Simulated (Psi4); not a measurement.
**AgF (SMILES [F][Ag]) at PBE/def2-TZVP (core potential, sweep point 3)**

What is the vertical electron affinity of AgF at PBE/def2-TZVP (core potential, sweep point 3)? 

Program for the calculation: Psi4 1.11.

**1. The molecule**

AgF has 2 atoms, charge 0, and is taken as a singlet. As SMILES, `[F][Ag]`. The coordinates come from a PBE0-D4/def2-TZVP relaxation.

Bond lengths: F1–Ag2 1.986 Å.

**2. The energy at PBE/def2-TZVP (core potential, sweep point 3)**

File calc.py:

```python
import psi4

psi4.set_memory(1600000000)
psi4.set_num_threads(1)
psi4.core.set_output_file('run.log', False)

m = psi4.geometry("""
0 1
F      0.860000    -0.334300     0.425600
Ag    -0.830500     0.274100    -0.421500
symmetry c1
""")

options = {'basis': 'def2-TZVP', 'puream': True, 'scf_type': 'pk', 'dft_radial_points': 99, 'dft_spherical_points': 590}
psi4.set_options(options)

e_tot, wfn = psi4.energy("pbe", molecule=m, return_wfn=True)
print(f'total energy {e_tot:.8f} hartree = {e_tot * 27.211386:.5f} eV')
for k, v in sorted(psi4.core.scalar_variables().items()):
    print(f'{k:45s} {v:18.10f}')
```

The run is started by

```console
$ python calc.py
```

run.log:

```text
[...]
    !!!  WARNING: ECP capability is in beta. Please check occupations closely.  !!!
[...]
  Running in c1 symmetry.
[...]
  Nuclear repulsion =   45.555955651914481
[...]
  Multiplicity = 1
[...]
  Nalpha       = 14
  Nbeta        = 14
[...]
    Number of basis functions: 71
[...]
   @RKS iter   1:  -246.61302998190683   -3.13346e-01   9.52799e-03 ADIIS/DIIS
[...]
   @RKS iter  10:  -246.78251166185694   -1.62128e-08   4.16811e-07 DIIS
[...]
    Orbital Energies [Eh]
    ---------------------
    Doubly Occupied:
       1A    -24.152698     2A     -3.597071     3A     -2.230320
       4A     -2.226244     5A     -2.226244     6A     -0.947076
       7A     -0.351921     8A     -0.318658     9A     -0.318658
      10A     -0.300735    11A     -0.300735    12A     -0.245152
      13A     -0.239702    14A     -0.239702
[...]
  @RKS Final Energy:  -246.78251166185694
   => Energetics <=
    Nuclear Repulsion Energy =             45.5559556519144806
    One-Electron Energy =                -492.0158563898771718
    Two-Electron Energy =                 224.1890597175719790
    DFT Exchange-Correlation Energy =     -24.5116706414662140
    Empirical Dispersion Energy =           0.0000000000000000
    VV10 Nonlocal Energy =                  0.0000000000000000
    Total Energy =                       -246.7825116618569439
[...]
 Multipole Moments:
 ------------------------------------------------------------------------------------
     Multipole            Electronic (a.u.)      Nuclear  (a.u.)        Total (a.u.)
 ------------------------------------------------------------------------------------
 L = 1.  Multiply by 2.5417464519 to convert [e a0] to [Debye]
 Dipole X            :         -0.0000000           -0.0000000           -0.0000000
 Dipole Y            :          0.0000000           -0.0000000            0.0000000
 Dipole Z            :        -19.9338538           17.9231738           -2.0106800
 Magnitude           :                                                    2.0106800
[...]
```

On the terminal:

```text
total energy -246.78251166 hartree = -6715.29418 eV
CURRENT ENERGY                                   -246.7825116619
CURRENT REFERENCE ENERGY                         -246.7825116619
DD SOLVATION ENERGY                                 0.0000000000
DFT FUNCTIONAL TOTAL ENERGY                      -246.7825116619
DFT TOTAL ENERGY                                 -246.7825116619
DFT VV10 ENERGY                                     0.0000000000
DFT XC ENERGY                                     -24.5116706415
GRID ELECTRONS ALPHA                               14.0000007806
GRID ELECTRONS BETA                                14.0000007806
GRID ELECTRONS TOTAL                               28.0000015613
NUCLEAR REPULSION ENERGY                           45.5559556519
ONE-ELECTRON ENERGY                              -492.0158563899
PCM POLARIZATION ENERGY                             0.0000000000
PE ENERGY                                           0.0000000000
SCF ITERATION ENERGY                             -246.7825116619
SCF ITERATIONS                                     10.0000000000
SCF TOTAL ENERGY                                 -246.7825116619
TWO-ELECTRON ENERGY                               224.1890597176
XC GRID RADIAL POINTS                              99.0000000000
XC GRID SPHERICAL POINTS                          590.0000000000
XC GRID TOTAL POINTS                           110752.0000000000
```

Run time: 6.3 s. Hardware: 1 thread of Intel Xeon Platinum 8259CL at 2.50GHz (Skylake/Cascade Lake), shared host; peak memory 0.45 GiB.

**3. The doublet anion at the same level**

File agf.py:

```python
import psi4

psi4.set_memory('1600 MB')
psi4.set_num_threads(1)
psi4.core.set_output_file('run.log', False)

geom = psi4.geometry("""
-1 2
F      0.860000    -0.334300     0.425600
Ag    -0.830500     0.274100    -0.421500
symmetry c1
""")

psi4.set_options({
    'basis': 'def2-TZVP',
    'reference': 'uks',
    'puream': True,
    'scf_type': 'pk',
    'dft_radial_points': 99,
    'dft_spherical_points': 590,
    'maxiter': 150,
})

result, w = psi4.energy('pbe', molecule=geom, return_wfn=True)
print(f'total energy {result:.8f} hartree = {result * 27.211386:.5f} eV')
```

The run is started by

```console
$ python agf.py
```

run.log:

```text
[...]
    !!!  WARNING: ECP capability is in beta. Please check occupations closely.  !!!
[...]
  Running in c1 symmetry.
[...]
  Nuclear repulsion =   45.555955651914481
[...]
  Multiplicity = 2
[...]
  Nalpha       = 15
  Nbeta        = 14
[...]
    Number of basis functions: 71
[...]
   @UKS iter   1:  -246.64694754644370   -3.47264e-01   9.79900e-03 ADIIS/DIIS
[...]
   @UKS iter  10:  -246.83191420555474   -2.37430e-08   8.03567e-07 DIIS
[...]
   @S^2 Observed:                7.520693208E-01
[...]
    Orbital Energies [Eh]
    ---------------------
    Alpha Occupied:
       1A    -23.936889     2A     -3.345043     3A     -1.976517
       4A     -1.974280     5A     -1.974280     6A     -0.740688
       7A     -0.127979     8A     -0.084510     9A     -0.084510
      10A     -0.050995    11A     -0.050995    12A     -0.019480
      13A     -0.019480    14A     -0.015004    15A      0.052459
    Alpha Virtual:
      16A      0.146522    17A      0.146522    18A      0.181472
      19A      0.242731    20A      0.352719    21A      0.352719
      22A      0.423428    23A      0.573512    24A      0.573512
      25A      0.603908    26A      0.603908    27A      0.620185
[...]
  @UKS Final Energy:  -246.83191420555474
   => Energetics <=
    Nuclear Repulsion Energy =             45.5559556519144806
    One-Electron Energy =                -498.6930042088629875
    Two-Electron Energy =                 230.9976918060696391
    DFT Exchange-Correlation Energy =     -24.6925574546758675
    Empirical Dispersion Energy =           0.0000000000000000
    VV10 Nonlocal Energy =                  0.0000000000000000
    Total Energy =                       -246.8319142055547388
[...]
 Multipole Moments:
 ------------------------------------------------------------------------------------
     Multipole            Electronic (a.u.)      Nuclear  (a.u.)        Total (a.u.)
 ------------------------------------------------------------------------------------
 L = 1.  Multiply by 2.5417464519 to convert [e a0] to [Debye]
 Dipole X            :          0.0000003           -0.0000000            0.0000003
 Dipole Y            :         -0.0000003           -0.0000000           -0.0000003
 Dipole Z            :        -18.3499889           17.9231738           -0.4268151
 Magnitude           :                                                    0.4268151
[...]
```

The script printed:

```text
total energy -246.83191421 hartree = -6716.63849 eV
```

Wall time 7.8 s (1 thread of Intel Xeon Platinum 8259CL at 2.50GHz (Skylake/Cascade Lake), shared host); peak memory 0.44 GiB.

**4. What came out**

At PBE/def2-TZVP (core potential, sweep point 3):

```
                                         quantity          value
                        singlet AgF: total energy  -246.78251 Eh
                       singlet AgF: dipole moment         5.11 D
                         singlet AgF: HOMO energy       -6.52 eV
                         singlet AgF: LUMO energy       -4.19 eV
                       singlet AgF: HOMO–LUMO gap        2.33 eV
                      doublet anion: total energy  -246.83191 Eh
doublet anion: HOMO energy (highest over α and β)        1.43 eV
 doublet anion: LUMO energy (lowest over α and β)        2.27 eV
                              doublet anion: ⟨S²⟩          0.752
vertical electron affinity (to the doublet anion)       1.344 eV
```

**Reading.** At fixed nuclei the extra electron is bound by 1.34 eV (130 kJ/mol). The HOMO (doublet anion) lies at positive energy, 1.43 eV, as semi-local functionals often give for anions; only total energies tell whether the electron is bound.
